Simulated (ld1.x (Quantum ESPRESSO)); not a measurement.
**Pseudopotential generation for rubidium: PAW, PBE**

Task: generate the file, and judge it by its errors in other configurations, its logarithmic derivatives, its ghosts and its cutoff.

The numbers are computed with ld1.x (Quantum ESPRESSO) 7.5 (PBE, scalar-relativistic, spin-unpolarised reference atom).

## Step 1: Starting point

Typed settings, in words:

| Property | Result |
| --- | --- |
| element | rubidium (Rb, Z = 37) |
| type | PAW |
| frozen core | [Ar] 3d10 |
| valence charge | 9 |
| reference configuration | 4s2 4p6 5s1 5p0 |
| partial waves | 4s (bound): rcut 1.90, rcutus 2.35 bohr; 5s (bound): rcut 1.90, rcutus 2.35 bohr; 4p (bound): rcut 2.90, rcutus 3.20 bohr; 5p (bound, empty): rcut 2.90, rcutus 3.20 bohr; 4d channel at -0.1 Ry: rcut 2.30, rcutus 3.15 bohr; 4d channel at 0.95 Ry: rcut 2.30, rcutus 3.15 bohr |
| local potential | all-electron potential smoothed inside 2.00 bohr (lloc = -2) |
| core correction | Bessel-smoothed model core inside 1.45 bohr |
| augmentation charge | BESSEL, radius 1.90 bohr |

## Step 2: Generation

Contents of Rb.in:

```
 &input
   title='Rb', zed=37., rel=1, dft='PBE', iswitch=3,
   config='[Kr] 4d-2 5s1 5p0',
   nld=3, rlderiv=3.50, eminld=-4.0, emaxld=5.0, deld=0.02
 /
 &inputp
   pseudotype=3, lpaw=.true., tm=.true., lloc=-2, rcloc=2.00,
   nlcc=.true., new_core_ps=.true., rcore=1.45,
   which_augfun='BESSEL', rmatch_augfun=1.90,
   file_pseudopw='Rb.UPF', file_wfcaegen='ae.wfc', file_wfcncgen='nc.wfc', file_beta='beta', file_chi='chi', file_wfcusgen='us.wfc'
 /
6
4S  1  0   2.00   0.00  1.90  2.35  0.0
5S  2  0   1.00   0.00  1.90  2.35  0.0
4P  2  1   6.00   0.00  2.90  3.20  0.0
5P  3  1   0.00   0.00  2.90  3.20  0.0
4D  3  2  -2.00  -0.10  2.30  3.15  0.0
4D  3  2  -2.00   0.95  2.30  3.15  0.0
 &test
   configts(1)='4s2 4p6 5s1 5p0'
 /
```

Started as:

```
$ ld1.x < Rb.in > Rb.out
```

Output in Rb.out (without the banner and most projector matrices):

```text
     Program LD1 v.7.5
     --------------------------- All-electron run ----------------------------

     Rb
     scalar relativistic calculation

     atomic number is 37.00
     dft =PBE   lsd =0 sic =0 latt =0  beta=0.20 tr2=1.0E-14
     Exchange-correlation= PBE
                           (   1   4   3   4   0   0   0)
     mesh =1219 r(mesh) = 100.89517 a.u. xmin = -7.00 dx = 0.01250
     1 Ry =  13.60569312 eV, c = 137.03599908

     n l     nl                  e(Ry)          e(Ha)          e(eV)
     1 0     1S 1( 2.00)     -1104.9653      -552.4827    -15033.8190
     2 0     2S 1( 2.00)      -147.6027       -73.8014     -2008.2376
     2 1     2P 1( 6.00)      -130.8456       -65.4228     -1780.2446
     3 0     3S 1( 2.00)       -21.9027       -10.9513      -298.0010
     3 1     3P 1( 6.00)       -16.5281        -8.2640      -224.8757
     4 0     4S 1( 2.00)        -2.3441        -1.1720       -31.8931
     4 1     4P 1( 6.00)        -1.1733        -0.5867       -15.9639
     3 2     3D 1(10.00)        -7.6412        -3.8206      -103.9637
     5 0     5S 1( 1.00)        -0.1640        -0.0820        -2.2314
     5 1     5P 1( 0.00)        -0.0550        -0.0275        -0.7488

     final scf error:  3.4E-15 reached in  35 iterations

     Etot =   -5962.397269 Ry,   -2981.198635 Ha,  -81122.547526 eV

     Ekin =    6106.474080 Ry,    3053.237040 Ha,   83082.812402 eV
     Encl =  -14369.272565 Ry,   -7184.636283 Ha, -195503.912926 eV
     Eh   =    2501.730071 Ry,    1250.865036 Ha,   34037.771627 eV
     Exc  =    -201.328856 Ry,    -100.664428 Ha,   -2739.218628 eV

     normalization and overlap integrals

     s(1S/1S) =  1.000000  <r> =   0.0403  <r2> =    0.0022  r(max) =   0.0264
     s(2S/2S) =  1.000000  <r> =   0.1778  <r2> =    0.0373  r(max) =   0.1498
     s(2P/2P) =  1.000000  <r> =   0.1551  <r2> =    0.0294  r(max) =   0.1196
     s(3S/3S) =  1.000000  <r> =   0.5106  <r2> =    0.2994  r(max) =   0.4500
     s(3P/3P) =  1.000000  <r> =   0.5188  <r2> =    0.3145  r(max) =   0.4444
     s(4S/4S) =  1.000000  <r> =   1.4556  <r2> =    2.4173  r(max) =   1.2543
     s(4P/4P) =  1.000000  <r> =   1.7265  <r2> =    3.4651  r(max) =   1.4213
     s(3D/3D) =  1.000000  <r> =   0.5253  <r2> =    0.3382  r(max) =   0.3922
     s(5S/5S) =  1.000000  <r> =   5.2464  <r2> =   31.6785  r(max) =   4.3780
     s(5P/5P) =  1.000000  <r> =   7.6044  <r2> =   66.9191  r(max) =   6.2126

     ------------------------ End of All-electron run ------------------------

     --------------------- Generating PAW atomic setup --------------------

      Generating local potential from pseudized AE potential:
      Matching radius rcloc =   2.0000
      Enforcing V''(0)=0 (lloc=-2)

      Local pseudo, rcloc= 1.992 Estimated cut-off energy=     7.94 Ry

      Computing core charge for nlcc:

       r > 1.46 : true rho core
      Core charge pseudized with two Bessel functions
      Integrated core pseudo-charge :   2.34
      Wfc-us  4S rcutus= 2.373  Estimated cut-off energy=     9.65 Ry
      Wfc-us  5S rcutus= 2.373  Estimated cut-off energy=    19.55 Ry
      Wfc-us  4P rcutus= 3.203  Estimated cut-off energy=     8.40 Ry
      Wfc-us  5P rcutus= 3.203  Estimated cut-off energy=    15.85 Ry
      Wfc-us  4D rcutus= 3.124  Estimated cut-off energy=    10.98 Ry
      Wfc-us  4D rcutus= 3.124  Estimated cut-off energy=    17.33 Ry

     Required augmentation: BESSEL   radius:    1.900000
     Suggested rho cutoff for augmentation:  26.97 Ry

     Estimated PAW energy = -239.853558 Ryd

     The PAW screened D coefficients
     1.11011     0.61195     0.00000     0.00000     0.00000     0.00000
     0.61195     0.17827     0.00000     0.00000     0.00000     0.00000
     0.00000     0.00000    -0.70726     0.13006     0.00000     0.00000
     0.00000     0.00000     0.13006    -0.01419     0.00000     0.00000
     0.00000     0.00000     0.00000     0.00000    -0.02019    -0.01386
     0.00000     0.00000     0.00000     0.00000    -0.01386     0.00243

     The PAW descreened D coefficients (US)
     0.52607    -0.06957     0.00000     0.00000     0.00000     0.00000
    -0.06957    -0.17301     0.00000     0.00000     0.00000     0.00000
     0.00000     0.00000     2.26105    -0.40330     0.00000     0.00000
     0.00000     0.00000    -0.40330    -0.62433     0.00000     0.00000
     0.00000     0.00000     0.00000     0.00000     0.14950     0.25912
     0.00000     0.00000     0.00000     0.00000     0.25912     0.44549

     ------------------- End of pseudopotential generation -------------------

     [... the all-electron block is printed once more ...]


     Computing logarithmic derivative in   3.51786
     Computing logarithmic derivative in   3.51786
     Computing the partial wave expansion
     R is outside the sphere for l=    0 j= 0.00
     R is outside the sphere for l=    0 j= 0.00
     R is outside the sphere for l=    1 j= 0.00
     R is outside the sphere for l=    1 j= 0.00
     R is outside the sphere for l=    2 j= 0.00
     R is outside the sphere for l=    2 j= 0.00

     ---------------------- Testing the pseudopotential ----------------------

     Rb
     scalar relativistic calculation

     atomic number is 37.00   valence charge is  9.00
     dft = SLA  PW   PBX  PBC   lsd =0 sic =0 latt =0  beta=0.20 tr2=1.0E-14
     mesh =1219 r(mesh) = 100.89517 xmin = -7.00 dx = 0.01250

     n l     nl             e AE (Ry)        e PS (Ry)    De AE-PS (Ry)
     1 0     4S   1( 2.00)       -2.34410       -2.34411        0.00001
     2 1     4P   1( 6.00)       -1.17332       -1.17332       -0.00000
     2 0     5S   1( 1.00)       -0.16400       -0.16400       -0.00000
     3 1     5P   1( 0.00)       -0.05503       -0.05504        0.00000

     eps = 9.1E-15  iter = 12

     Etot =   -5962.397269 Ry,   -2981.198635 Ha,  -81122.547526 eV
     Etotps =  -239.853555 Ry,    -119.926777 Ha,   -3263.373861 eV

     Ekin =      75.336890 Ry,      37.668445 Ha,    1025.010607 eV
     Encl =    -152.479679 Ry,     -76.239839 Ha,   -2074.591719 eV
     Ehrt =      38.617977 Ry,      19.308988 Ha,     525.424342 eV
     Ecxc =    -201.328743 Ry,    -100.664371 Ha,   -2739.217091 eV
     (Ecc =      -2.872397 Ry,      -1.436199 Ha,     -39.080958 eV)

     ---------------------- End of pseudopotential test ----------------------
```

Wall time 1.8 s (1 thread of Neoverse-V1, shared host). (Generation and the later configuration tests together.)

Partial waves on a coarse radial grid (AE all-electron, PS pseudo):

| r (bohr) | 5p AE | 5p PS |
| --- | --- | --- |
| 0.160 | 0.0183 | 0.0147 |
| 0.320 | -0.0674 | 0.0563 |
| 0.480 | -0.0562 | 0.1183 |
| 0.640 | 0.0036 | 0.1907 |
| 0.800 | 0.0644 | 0.2625 |
| 0.960 | 0.1080 | 0.3224 |
| 1.120 | 0.1315 | 0.3619 |
| 1.280 | 0.1371 | 0.3754 |
| 1.440 | 0.1288 | 0.3617 |
| 1.600 | 0.1104 | 0.3233 |
| 1.760 | 0.0854 | 0.2659 |
| 1.920 | 0.0563 | 0.1972 |
| 2.080 | 0.0251 | 0.1252 |
| 2.240 | -0.0069 | 0.0566 |
| 2.400 | -0.0388 | -0.0039 |
| 2.560 | -0.0700 | -0.0542 |
| 2.720 | -0.0999 | -0.0947 |
| 2.880 | -0.1285 | -0.1275 |
| 3.040 | -0.1556 | -0.1555 |
| 3.200 | -0.1810 | -0.1810 |
| 3.360 | -0.2048 | -0.2048 |
| 3.520 | -0.2269 | -0.2269 |
| 3.680 | -0.2475 | -0.2475 |
| 3.840 | -0.2666 | -0.2666 |
| 4.000 | -0.2842 | -0.2842 |
| 4.160 | -0.3005 | -0.3005 |

## Step 3: Testing the new file in other configurations

Contents of Rb.test.in:

```
 &input
   title='Rb', zed=37., rel=1, dft='PBE', iswitch=2,
   config='[Kr] 4d-2 5s1 5p0'
 /
 &test
   file_pseudo='Rb.UPF', nconf=6,
   configts(1)='4s2 4p6 5s1 5p0',
   configts(2)='4s2 4p6 5s0 5p0',
   configts(3)='4s2 4p6 5s0.5 5p0',
   configts(4)='4s2 4p6 5s0 5p1',
   configts(5)='4s1 4p6 5s1 5p0',
   configts(6)='4s2 4p5 5s1 5p0'
 /
```

Started as:

```
$ ld1.x < Rb.test.in > Rb.test.out
```

Rb.test.out, the pseudopotential blocks:

```text
     ---------------------- Testing the pseudopotential ----------------------

     Rb
     scalar relativistic calculation

     atomic number is 37.00   valence charge is  9.00
     dft =SLA  PW   PBX  PBC   lsd =0 sic =0 latt =0  beta=0.20 tr2=1.0E-14
     mesh =1219 r(mesh) = 100.89517 xmin = -7.00 dx = 0.01250

     n l     nl             e AE (Ry)        e PS (Ry)    De AE-PS (Ry)
     1 0     4S   1( 2.00)       -2.34410       -2.34411        0.00001
     2 1     4P   1( 6.00)       -1.17332       -1.17332       -0.00000
     2 0     5S   1( 1.00)       -0.16400       -0.16400       -0.00000
     3 1     5P   1( 0.00)       -0.05503       -0.05504        0.00000

     eps = 9.3E-15  iter = 12

     Etot =   -5962.397269 Ry,   -2981.198635 Ha,  -81122.547526 eV
     Etotps =  -239.853555 Ry,    -119.926777 Ha,   -3263.373860 eV

     Ekin =      75.336802 Ry,      37.668401 Ha,    1025.009412 eV
     Encl =    -152.479594 Ry,     -76.239797 Ha,   -2074.590561 eV
     Ehrt =      38.617976 Ry,      19.308988 Ha,     525.424328 eV
     Ecxc =    -201.328739 Ry,    -100.664369 Ha,   -2739.217038 eV
     (Ecc =      -2.872397 Ry,      -1.436199 Ha,     -39.080958 eV)

     ---------------------- End of pseudopotential test ----------------------
```

5 tests gave no usable energy difference (4s2 4p6 5s0 5p0; 4s2 4p6 5s0.5 5p0; 4s2 4p6 5s0 5p1; 4s1 4p6 5s1 5p0; others); the test run stopped with "negative rho".

## Step 4: Does it scatter like the atom?

Taken from the files of the generation run. The phase is arctan(r·u′/u) with u = r·R, unwrapped, with energies in Ry. A pole is an energy at which the radial function vanishes at the test radius. The pseudo phase is shifted by a multiple of π to meet the all-electron one at the reference energy. Levels narrower than the energy grid can be missing from the poles. Left out: s, p, where the overlap operator is not positive , so their phases aren't trusted. The last column is the largest difference on the grid between −1 and +1 Ry.

```tsv
channel	radius (bohr)	reference (Ry)	poles AE	poles PS	window around the reference with phases within 0.05 rad (Ry)	largest difference near zero (rad)
d	3.52	-0.10	0.67, 3.96	0.67, 4.01	the whole range	0.000
```

Phases (rad) along the scan:

| E (Ry) | d AE | d PS |
| --- | --- | --- |
| -4.00 | 1.429 | 1.429 |
| -3.52 | 1.420 | 1.420 |
| -3.04 | 1.409 | 1.409 |
| -2.56 | 1.394 | 1.394 |
| -2.08 | 1.375 | 1.375 |
| -1.60 | 1.347 | 1.347 |
| -1.12 | 1.302 | 1.302 |
| -0.64 | 1.212 | 1.212 |
| -0.16 | 0.871 | 0.871 |
| 0.32 | -1.207 | -1.207 |
| 0.80 | -1.633 | -1.633 |
| 1.28 | -1.823 | -1.823 |
| 1.76 | -2.249 | -2.247 |
| 2.24 | -3.950 | -3.942 |
| 2.72 | -4.473 | -4.469 |
| 3.20 | -4.611 | -4.608 |
| 3.68 | -4.682 | -4.678 |
| 4.16 | -4.732 | -4.726 |
| 4.64 | -4.779 | -4.770 |

## Step 5: Plane-wave convergence, by spherical Bessel functions

A separate test, outside the generator: the pseudo-atom's Hamiltonian at the reference potential is diagonalised in spherical Bessel functions j_l(qr) that vanish at 20 bohr, with q² up to the cutoff.

No cutoffs are read. The overlap operator is not positive in s, p (lowest eigenvalue -18.490), so the test is not defined there. The ghost test is not conclusive.

## Step 6: Results

| quantity | value |
| --- | --- |
| cutoffs | not determined |
| bound ghosts | not determined |
| configuration tests | no usable energy difference |
| largest phase difference near zero energy, channels read | 0.000 rad |
| lowest eigenvalue of the overlap (Bessel basis) | -18.490 (p) |

What this shows: The overlap operator is not positive definite in s, p, so a plane-wave run would break down once the basis is large enough. The test run broke off, so later configurations gave nothing; no test gave an energy difference. No cutoffs are read. Ghosts could not be judged. Near zero energy the phases of the channels with partial waves that could be evaluated agree within 0.001 rad. All of this concerns the isolated atom, not yet a solid.
